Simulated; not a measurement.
# Sn3Se2S: a trial structure relaxed, part 2 of 3

Aim: relax a trial structure of Sn3Se2S and see where it ends, then test the end with a random kick.

DFT PBE, scalar-relativistic, plane waves, PAW. The steps go on from the part before.

**5. Kicked and relaxed without symmetry**

Atoms are moved at random (σ = 0.15 Å a coordinate) and the cell is strained at random (σ = 1.5 % a component).

Contents of input.yaml:

```yaml
crystal:
  lattice:
    - [-4.2374914367, 4.2914227764, 0.0708732612]
    - [4.1546258475, 4.2085571873, 0.0662096846]
    - [2.1236853437, -2.2909086149, -9.0820871086]
  atoms:
    - { symbol: Sn, position: [0.15847797, -0.0479545575, 0.3608812639] }
    - { symbol: Sn, position: [0.6738806865, 0.5011548367, 0.3408923255] }
    - { symbol: Sn, position: [0.5206324376, 0.0245775958, -0.0092082018] }
    - { symbol: Sn, position: [0.0274558707, 0.4634633548, 0.0220074492] }
    - { symbol: Sn, position: [0.8130369273, 1.0126049733, 0.6692327433] }
    - { symbol: Sn, position: [0.3120886656, 0.5103932166, 0.6572316863] }
    - { symbol: Se, position: [0.3858582925, 1.0216186083, 0.6890961807] }
    - { symbol: Se, position: [0.8022879736, 0.5305302316, 0.6506468316] }
    - { symbol: Se, position: [0.6576904981, 0.9655038663, 0.3172756193] }
    - { symbol: Se, position: [0.1352052455, 0.5046860934, 0.3234735181] }
    - { symbol: S, position: [0.0226658353, 0.0294406463, -0.0253734682] }
    - { symbol: S, position: [0.4907195972, 0.4839811345, 0.003844052] }
basis:
  ecutwfc: 420
kpoints:
  mp_grid: { grid: [4, 4, 4] }
hamiltonian:
  xc: pbe
scf:
  occupations: { method: gaussian, width: 0.2 }
  lower_state_search: "off"
output:
  forces: true
  stress: true
  eigenvalues: true
relax:
  adjacent_minimum: "off"
  f_tol: 0.025
  max_steps: 60
  cell: { stress_tol: 0.25 }
```

Command:

```
> dft run input.yaml --threads 4 --pin off --max-ram 8192MiB --backend cpu --events-out ev --progress --plain --runs-dir out
```

What it wrote:

```text
Warning: RAYON_NUM_THREADS=4 ignored (pool sized by the plan → 4); use --threads N
Engine: dft, aarch64-unknown-linux-gnu
Pseudopotentials: kind: paw
Pseudopotential: Sn, paw, valence charge 14, recommended cutoff 420 eV (normal), Sn.paw
Pseudopotential: Se, paw, valence charge 16, recommended cutoff 420 eV (normal), Se.paw
Pseudopotential: S, paw, valence charge 6, recommended cutoff 420 eV (normal), S.paw
Functional definition: PBE
  parameter kappa = 0.804
  parameter beta = 0.06672455060314922
  exchange = pbe_x(kappa = kappa, mu = beta*pi^2/3)
  correlation = pbe_c(beta = beta)
Crystal: 12 atoms, lattice volume = 322.547 Å³
Basis set: ecut = 420 eV, 6283 PW (Γ), exchange–correlation on 90×80×144 points (8 copies of the dense FFT grid, shifted against one another)
Bands: 96, of which v1, the nominal top of the filled ones, is band 80 counted from 1 (79 counted from 0)
Symmetry: 1 space group operations
Space group: P1 (ITA 1), of the structure as read, at distance tolerance 6.9e-5 Å
k-points: 36 of 64 (time reversal used)
Non-local potential: Sn, projectors of the file, l = 0: 2, l = 1: 2, l = 2: 2, l = 3: 2
Non-local potential: Se, projectors of the file, l = 0: 2, l = 1: 2, l = 2: 3, l = 3: 1
Non-local potential: S, projectors of the file, l = 0: 2, l = 1: 2, l = 2: 2
PAW form: soft (Blöchl's): semilocal exchange-correlation on the pseudo side does not see the compensation charge
PAW one-centre angular grid: Sn, 590 points (default); XC on 64 Gauss nodes
PAW one-centre angular grid: Se, 590 points (default); XC on 64 Gauss nodes
PAW one-centre angular grid: S, 110 points (default); XC on 64 Gauss nodes
Initial density: superposition of atomic densities (neutral atoms: chi_scale 0, normalization atom), corrected by the library's trained network
Initial wavefunctions: pseudopotential atomic-orbital guess
Functional: x = pbe(κ = 0.804, μ = 0.2195149727645171), c = pbe(β = 0.06672455060314922)
SCF iter   1: F=—  HF=-59829.805858 eV  |F-HF|=—  |Δ(HF+E_count)|=         —  Δρ=1.46e-3  dr2=1.38e-2  ethr=1.77e-3  ⟨swp⟩=6.7  Hψ=13179  notcnv=0
preconditioner: auto → LDOS  [metal: Δε(μ)=0.145 eV  Ē_g=16.444 eV  σ=0.200 eV  W_gap=0.39  n_scr=82 (ndim 8)  ℏωp=22.6 eV  f_vac=0.014  D(μ)=0.89/eV (n_scr^D=2)  β→1.0]
SCF iter   2: F=—  HF=-59829.807756 eV  |F-HF|=—  |Δ(HF+E_count)|=   1.90e-3  Δρ=1.56e-3  dr2=2.68e-2  ethr=8.60e-6  ⟨swp⟩=2.1  Hψ=6719  notcnv=0
SCF iter   3: F=—  HF=-59829.801418 eV  |F-HF|=—  |Δ(HF+E_count)|=   6.34e-3  Δρ=4.70e-4  dr2=3.11e-3  ethr=8.60e-6  ⟨swp⟩=2.0  Hψ=5165  notcnv=0
SCF iter   4: F=—  HF=-59829.800840 eV  |F-HF|=—  |Δ(HF+E_count)|=   5.79e-4  Δρ=1.61e-4  dr2=3.01e-4  ethr=1.94e-6  ⟨swp⟩=2.0  Hψ=5304  notcnv=0
SCF iter   5: F=—  HF=-59829.800773 eV  |F-HF|=—  |Δ(HF+E_count)|=   6.67e-5  Δρ=4.21e-5  dr2=1.11e-5  ethr=1.88e-7  ⟨swp⟩=2.0  Hψ=5290  notcnv=0
SCF iter   6: F=—  HF=-59829.800746 eV  |F-HF|=—  |Δ(HF+E_count)|=   2.72e-5  Δρ=1.04e-5  dr2=4.49e-7  ethr=6.96e-9  ⟨swp⟩=2.0  Hψ=5584  notcnv=0
SCF iter   7: F=—  HF=-59829.800746 eV  |F-HF|=—  |Δ(HF+E_count)|=   2.10e-7  Δρ=4.59e-6  dr2=1.51e-7  ethr=6.25e-11  ⟨swp⟩=9.9  Hψ=17347  notcnv=0
SCF iter   8: F=-59829.800746 eV  HF=-59829.800746 eV  |F-HF|=1.88e-9  |Δ(HF+E_count)|=   1.74e-8  Δρ=1.35e-6  dr2=9.59e-9  ethr=6.25e-11  ⟨swp⟩=4.5  Hψ=10333  notcnv=0
SCF 1 converged in 8 iterations: F = -59829.800746 eV  dr2 = 9.59e-9
relax step   1: F+E_penalty+E_count = -59829.80074590 eV  Δ(F+E_penalty+E_count) = +0.000e0 eV  max|allowed force component| = 1.004e0 eV/Å  Δτ_max = 0.0000 Å  P = +2.635 GPa  Ω = 322.547 Å³  (8 SCF iters, dr2 threshold 1.00e-7 eV, accepted)
[... from here on, the SCF cycles and remarks between the steps are left out ...]
relax step   2: F+E_penalty+E_count = -59830.54191179 eV  Δ(F+E_penalty+E_count) = -7.412e-1 eV  max|allowed force component| = 3.740e-1 eV/Å  Δτ_max = 0.1947 Å  P = -0.635 GPa  Ω = 335.500 Å³  energy of the carried Pulay correction = -2.001e-3 eV  (8 SCF iters, dr2 threshold 1.20e-6 eV, accepted)
relax step   3: F+E_penalty+E_count = -59830.68886325 eV  Δ(F+E_penalty+E_count) = -1.470e-1 eV  max|allowed force component| = 1.494e-1 eV/Å  Δτ_max = 0.2000 Å  P = +0.662 GPa  Ω = 323.763 Å³  energy of the carried Pulay correction = -1.912e-4 eV  (7 SCF iters, dr2 threshold 1.20e-6 eV, accepted)
relax step   4: F+E_penalty+E_count = -59830.71267671 eV  Δ(F+E_penalty+E_count) = -2.381e-2 eV  max|allowed force component| = 6.584e-2 eV/Å  Δτ_max = 0.0595 Å  P = +0.074 GPa  Ω = 326.952 Å³  energy of the carried Pulay correction = -6.894e-4 eV  (6 SCF iters, dr2 threshold 1.20e-6 eV, accepted)
relax step   5: F+E_penalty+E_count = -59830.73268834 eV  Δ(F+E_penalty+E_count) = -2.001e-2 eV  max|allowed force component| = 4.572e-2 eV/Å  Δτ_max = 0.0764 Å  P = -0.063 GPa  Ω = 329.158 Å³  energy of the carried Pulay correction = -1.031e-3 eV  (7 SCF iters, dr2 threshold 2.71e-7 eV, accepted)
relax step   6: F+E_penalty+E_count = -59830.73668528 eV  Δ(F+E_penalty+E_count) = -3.997e-3 eV  max|allowed force component| = 5.077e-2 eV/Å  Δτ_max = 0.0511 Å  P = +0.222 GPa  Ω = 329.652 Å³  energy of the carried Pulay correction = -1.107e-3 eV  (7 SCF iters, dr2 threshold 1.31e-7 eV, accepted)
relax step   7: F+E_penalty+E_count = -59830.74109067 eV  Δ(F+E_penalty+E_count) = -4.405e-3 eV  max|allowed force component| = 1.751e-2 eV/Å  Δτ_max = 0.0357 Å  P = -0.002 GPa  Ω = 332.109 Å³  energy of the carried Pulay correction = -1.485e-3 eV  (6 SCF iters, dr2 threshold 2.89e-7 eV, accepted)
relax step   8: F+E_penalty+E_count = -59830.74254225 eV  Δ(F+E_penalty+E_count) = -1.452e-3 eV  max|allowed force component| = 1.752e-2 eV/Å  Δτ_max = 0.0000 Å  P = -0.005 GPa  Ω = 332.109 Å³  stress off target by 1.15e-1 GPa  SCF on the basis re-selected at this cell (its energy is not comparable with the rows above)  (6 SCF iters)
basis re-selected at this cell: Δ(F+E_penalty+E_count) = -1.452e-3 eV, ΔP = -0.003 GPa vs the last step (what re-selecting the basis moved, of the pressure what is left beyond the Pulay correction that the steps carried, after the strain that the cell walked since its last selection, with what the two solves' SCF thresholds leave and, on support functions, any second-order correction that the steps lacked; it is no measure of the basis error at this ecutwfc). The dense FFT grid was sized anew with the basis: this SCF ran on 45×45×64 points, the steps before it on 45×40×72, so part of this shift can come from that change (see relax.cell in the input reference). This SCF's stress stands 1.15e-1 GPa from its target on what of the cell is left free (relax.cell.stress_tol is 2.50e-1 GPa) and its largest allowed force component is 1.75e-2 eV/Å (relax.f_tol is 2.50e-2 eV/Å): within both
SCF converged after 6 iterations
Free energy (F): -59830.742542 eV
Harris-Foulkes:  -59830.742542 eV  (|F-HF|=6.40e-10)
Internal energy: -59830.738536 eV  (E = F + TS)
E sigma→0 (E₀):  -59830.740539 eV
Entropy (-TS):   -0.004007 eV (-0.334 meV/atom)
Fermi energy:    8.461325 eV
--- Per-component energies (eV) ---
  E_band       = -2212.916491
  E_kinetic    = 1792.100464
  E_local      = -16874.201078  (includes V_loc(G=0)·N_el)
  E_nonlocal   = -2523.224417
  E_hartree    = 8883.184962
  E_xc         = -2909.625660
  E_vxc        = -1145.010453  (∫ρ·V_xc dr)
  E_paw        = -33640.934084  (= ΣΔE_a)
  E_vpaw       = -1228.950026  (= ΣTr[D̂ρ^β])
  E_aug_tail   = -0.002390  (compensation charges beyond the density's cutoff)
  E_ewald      = -14558.036332
  E_smearing   = -0.004007  (= −TS)
  E_closure    = -0.000000  (closes the sum)
  Σ components = -59830.742542   (vs F -59830.742542, Δ=0.00e0)
--- Forces (eV/Å), atoms counted from 1 ---
  atom   1  Sn     0.00200430    -0.00076165    -0.01221565
  atom   2  Sn    -0.00566162     0.00094299    -0.01655896
  atom   3  Sn    -0.00628803     0.00343287    -0.00159475
  atom   4  Sn     0.00457000    -0.00334034    -0.00650799
  atom   5  Sn     0.00200750    -0.00331371     0.01321638
  atom   6  Sn    -0.00098418     0.00718382     0.01751868
  atom   7  Se     0.00322676     0.00489402     0.00175443
  atom   8  Se    -0.00275526    -0.00490151     0.00505318
  atom   9  Se     0.00206597     0.00296593     0.00527769
  atom  10  Se    -0.00166882    -0.00639602    -0.00120783
  atom  11  S     -0.00255252    -0.00131787    -0.00381714
  atom  12  S      0.00603610     0.00061145    -0.00091347
  max |Σ_I F_I| component: 4.57e-6 eV/Å
--- Stress (GPa, compression-positive) ---
       -0.039964       0.097569       0.013870
        0.097569       0.052013       0.004200
        0.013870       0.004200      -0.026289
  P = ⅓ Tr σ = -0.0047 GPa (-0.047 kbar)
--- Band table (eV; the first three rows and the last of 36) ---
  k-point 0: bands = ["-39.3734", "-39.3726", "-39.3697", "-39.3680", "-39.3666", "-39.3583", "-39.3576", "-39.3558", "-39.3553", "-39.3526", "-39.3524", "-39.3506", "-39.3502", "-39.3500", "-39.3495", "-39.3485", "-39.3485", "-39.3439", "-39.3427", "-39.3400", "-13.3802", "-13.3750", "-13.3731", "-13.3714", "-13.3699", "-13.3665", "-13.3637", "-13.3602", "-13.3574", "-13.3565", "-13.3552", "-13.3540", "-13.3533", "-13.3509", "-13.3502", "-13.3490", "-13.3479", "-13.3463", "-13.3456", "-13.3448", "-13.3440", "-13.3432", "-13.3420", "-13.3407", "-13.3391", "-13.3353", "-13.3321", "-13.3251", "-13.3212", "-13.3108", "-5.4854", "-4.6665", "-4.6111", "-4.3499", "-4.3267", "-4.1209", "1.4247", "1.5217", "1.5807", "1.6951", "2.1464", "2.8650", "3.2160", "3.2425", "3.3676", "4.1176", "4.2407", "4.6202", "4.6570", "4.9281", "4.9745", "5.0328", "5.1210", "5.1803", "5.3047", "6.0097", "6.0383", "6.2389", "6.4500", "6.7104", "10.7245", "10.9619", "11.2568", "11.5441", "11.7788", "11.9473", "12.0117", "12.1592", "12.2588", "12.3908", "12.4496", "12.6778", "12.8013", "12.8638", "12.9526", "12.9931"]
[... 3 lines left out ...]
--- Relaxed structure (7 steps of the walk, 7 accepted, 1 SCFs on fresh bases) ---
  F+E_penalty+E_count = -59830.74254225 eV   max|allowed force component| = 1.752e-2 eV/Å   (the final SCF, on the basis selected at the relaxed cell)
  cell:  # Å, volume = 332.1088 Å³
    - [-4.240157342984368, 4.320698544650473, 0.010547185050263655]
    - [4.277029248899004, 4.355176442894869, 0.032584642181059324]
    - [2.095256401625187, -2.2097039807342655, -8.994519422201455]
  atoms:
    - { symbol: Sn, position: [0.16265636608005654, 0.013958604639956195, 0.3316210645197792] }
    - { symbol: Sn, position: [0.6655641284056659, 0.48528062258839433, 0.3283848846080627] }
    - { symbol: Sn, position: [0.4796878093211212, 0.023993742833591642, 0.001796723460853473] }
    - { symbol: Sn, position: [0.0216438712049055, 0.4759098016256548, -0.0001448409054983235] }
    - { symbol: Sn, position: [0.8367116740697825, 1.0154899997292266, 0.6743673167118123] }
    - { symbol: Sn, position: [0.3376433485827979, 0.4849451845332391, 0.6713768318307591] }
    - { symbol: Se, position: [0.333933138240948, 1.0116201371904447, 0.6598105771915084] }
    - { symbol: Se, position: [0.8295794981262143, 0.4896925826274189, 0.6648437172959702] }
    - { symbol: Se, position: [0.6692177505927154, 1.0117712350168557, 0.3331958675627757] }
    - { symbol: Se, position: [0.1649072732764725, 0.48756240726892175, 0.33823522685420004] }
    - { symbol: S, position: [0.018783583481975816, 0.03786169622192667, -0.005285751803178847] }
    - { symbol: S, position: [0.4796715585173439, 0.46191398582436954, 0.0017983825729563374] }
```

Wall time 4.2 min (4 threads of Arm Neoverse V2, shared host); peak memory 1.4 GiB.

The steps of the relaxation:

```
step  E - E(step 1) (eV/cell)  largest force component (eV/Å)  pressure (GPa)  volume (Å³)
   1                   0.0000                          1.0043            2.64       322.55
   2                  -0.7412                          0.3740           -0.63       335.50
   3                  -0.8881                          0.1494            0.66       323.76
   4                  -0.9119                          0.0658            0.07       326.95
   5                  -0.9319                          0.0457           -0.06       329.16
   6                  -0.9359                          0.0508            0.22       329.65
   7                  -0.9403                          0.0175            0.00       332.11
   8                  -0.9418                          0.0175            0.00       332.11
```

Step 1 is the start. Step 8 repeats the geometry before it on a plane-wave basis chosen anew for that cell, so its energy need not be comparable with the rows above.

|  | before | after | change |
| --- | --- | --- | --- |
| a (Å) | 6.031 | 6.054 | +0.4 % |
| b (Å) | 5.914 | 6.104 | +3.2 % |
| c (Å) | 9.604 | 9.496 | -1.1 % |
| α (°) | 91.43 | 90.94 | -0.5 % |
| β (°) | 109.64 | 108.80 | -0.8 % |
| γ (°) | 89.26 | 88.94 | -0.4 % |
| volume (Å³/atom) | 26.88 | 27.68 | +3.0 % |
| shortest distance (Å) | 2.595 | 2.673 | +3.0 % |
| space group (0.01 Å) | P1 | P1 | same |

Against the unmoved cell on the same mesh the energy changed by -7.3 meV/atom and the volume by +2.7 %. At a tolerance of 0.1 Å, which suits this loose relaxation, its space group is P-1. The end is relaxed again on a finer mesh, to see whether the gain is real.

**6. The kicked end on a coarse mesh**

The end of the kicked run is made exact in the group found at a tolerance of 0.05 Å and reduced to its primitive cell.

Contents of input.yaml:

```yaml
crystal:
  lattice:
    - [6.0537163338, 0.0, 0.0]
    - [-0.1127359099, 6.1031871525, 0.0]
    - [-2.9933568076, -0.0999885101, 8.9887970594]
  atoms:
    - { symbol: Sn, position: [0.8310353016, 0.9860413954, 0.6683789355] }
    - { symbol: Sn, position: [0.3371792438, 0.5147193774, 0.6716151154] }
    - { symbol: Sn, position: [0.4778910859, 0.9760062572, 0.9982032765] }
    - { symbol: Sn, position: [0.0217887121, 0.5240901984, 0.0001448409] }
    - { symbol: Sn, position: [0.1623443574, 0.9845100003, 0.3256326833] }
    - { symbol: Sn, position: [0.6662665168, 0.5150548155, 0.3286231682] }
    - { symbol: Se, position: [0.674122561, 0.9883798628, 0.3401894228] }
    - { symbol: Se, position: [0.1647357808, 0.5103074174, 0.3351562827] }
    - { symbol: Se, position: [0.336021883, 0.988228765, 0.6668041324] }
    - { symbol: Se, position: [0.8266720464, 0.5124375927, 0.6617647731] }
    - { symbol: S, position: [0.0240693353, 0.9621383038, 0.0052857518] }
    - { symbol: S, position: [0.4778731759, 0.5380860142, 0.9982016174] }
basis:
  ecutwfc: 420
kpoints:
  mp_grid: { grid: [4, 4, 2] }
hamiltonian:
  xc: pbe
scf:
  occupations: { method: gaussian, width: 0.1 }
  lower_state_search: "off"
output:
  forces: true
  stress: true
  eigenvalues: true
```

Command:

```
> dft run input.yaml --threads 4 --pin off --max-ram 8192MiB --backend cpu --events-out ev --progress --plain --runs-dir out
```

What it wrote (excerpt; [...] marks lines left out):

```text
[...]
SCF converged after 8 iterations
Free energy (F): -59830.728088 eV
[...]
E sigma→0 (E₀):  -59830.728080 eV
Entropy (-TS):   -0.000016 eV (-0.001 meV/atom)
Fermi energy:    8.494574 eV
[...]
--- Forces (eV/Å), atoms counted from 1 ---
  atom   1  Sn    -0.00606673    -0.01832110    -0.01356208
  atom   2  Sn     0.01131131     0.02260171    -0.01224475
  atom   3  Sn     0.02197717    -0.01095900    -0.00356377
[...]
  atom   5  Sn    -0.01192287    -0.01819609     0.00340974
  atom   6  Sn     0.01124398     0.01243762     0.01395306
  atom   7  Se     0.01821727    -0.03211226     0.00278067
  atom   8  Se    -0.01128341     0.03706516    -0.00091872
[...]
--- Stress (GPa, compression-positive) ---
        0.060595      -0.024668      -0.051894
       -0.024668      -0.149414      -0.004559
       -0.051894      -0.004560      -0.079758
  P = ⅓ Tr σ = -0.0562 GPa (-0.562 kbar)
--- Band table (eV; the first three rows and the last of 20) ---
[...]
```

It took 13 s on 4 threads of Arm Neoverse V2, shared host; peak memory 1.1 GiB.

The probe gives pressure -0.1 GPa, largest force 0.04 eV/Å, gap on this mesh 0.49 eV. The coarse relaxation is skipped.

(Part 2 of 3 ends here.)
